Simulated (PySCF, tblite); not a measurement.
# C6H7ClGe: geometry, infrared bands and NMR shifts

Aim: predict the infrared bands and NMR shifts of C6H7ClGe (`C#CC1=[CH][Ge@@H]([CH2]Cl)[CH2]1`).

Computed with tblite 0.8.0 and PySCF 2.14.0, with density-fitted response routines of our own, on a single molecule in the gas phase. Atoms count from 0, in the outputs and in this text.

## Step 1: The starting structure

15 atoms, charge 0, multiplicity 1; geometry from: force field or distance geometry start.

Bonds of the start (Å): C0–C1 1.21, C1–C2 1.43, C2–C3 1.39, C3–Ge4 1.93, Ge4–C5 1.95, C5–Cl6 1.77, Ge4–C7 1.81, C7–C2 1.50, C0–H8 1.05, C3–H9 1.08, Ge4–H10 1.54, C5–H11 1.11, C5–H12 1.12, C7–H13 1.12, C7–H14 1.11.

## Step 2: Relaxing the molecule with GFN2-xTB

What the job is given:

```
{"job": {"kind": "relax", "xc": "GFN2-xTB", "basis": "xTB"}, "charge": 0, "multiplicity": 1}
C      3.652300    -0.128900    -1.073600
C      2.530400    -0.070100    -0.611900
C      1.224100    -0.017400    -0.038700
C      0.660200     0.769800     0.958700
Ge    -1.121200     0.023600     0.872300
C     -2.383400     1.267300     0.054700
Cl    -3.761000     0.367400    -0.601700
C     -0.032800    -0.770400    -0.342300
H      4.622000    -0.174300    -1.484700
H      1.071600     1.531800     1.607100
H     -1.551500    -0.833400     2.081100
H     -1.880400     1.818900    -0.760800
H     -2.738800     1.986200     0.835500
H     -0.376900    -0.590200    -1.389400
H      0.080900    -1.848600    -0.128200
```

Started as:

```bash
$ OMP_NUM_THREADS=1 python probes_run.py task.json out
```

The driver reads the jobs from task.json and runs them one after another.

**Question.** This job is followed by: GFN2-xTB harmonic vibrations, gas phase; GIAO PBE0/pcSseg-1 NMR shielding, non-relativistic, gas phase. What will the session give for the following? strongest single infrared mode (GFN2-xTB); zero-point energy (GFN2-xTB); ¹³C shifts against TMS (PBE0/pcSseg-1); ¹H shifts against TMS (PBE0/pcSseg-1); ⁷³Ge shifts against GeMe4 (PBE0/pcSseg-1); ³⁵Cl shifts against HCl (PBE0/pcSseg-1).

The runs gave:

| quantity | value |
| --- | --- |
| strongest single infrared mode (GFN2-xTB) | 1863 cm⁻¹, 417 km/mol |
| zero-point energy (GFN2-xTB) | 62.6 kcal/mol |
| ¹³C shifts against TMS (PBE0/pcSseg-1) | 156.8, 151.9, 92.3, 84.7, 35.3, 35.0 ppm |
| ¹H shifts against TMS (PBE0/pcSseg-1) | 6.74, 5.38, 3.42, 3.34, 3.04, 2.60, 2.50 ppm |
| ⁷³Ge shifts against GeMe4 (PBE0/pcSseg-1) | -66 ppm |
| ³⁵Cl shifts against HCl (PBE0/pcSseg-1) | 16 ppm |

Relaxing lowered the energy by 1.108 eV in 71 steps; the close pair that moved most is Ge4–C7, from 1.814 to 2.011 Å. No mode is imaginary among the 39: a minimum at this level. The strongest single mode, at 1863 cm⁻¹, moves mainly H10. GFN2-xTB is a fitted tight-binding method: band positions and strengths are rough. Its intensities can rank the bands wrongly. H9 (hydrogen on an alkene CH) lies farthest downfield among hydrogen, at 6.74 ppm; olefinic region. At PBE0/pcSseg-1: The widest tensor belongs to C1: span 307 ppm, with a paramagnetic part of -141 ppm. Spin-orbit coupling is left out, which matters for shieldings and couplings at and beside the heavy atoms.

Wall times with 15 atoms in the input: PBE0/pcSseg-1 NMR shielding in PySCF, 62 s, on one thread of Arm Neoverse N1. The hosts were shared, so the times are rough.
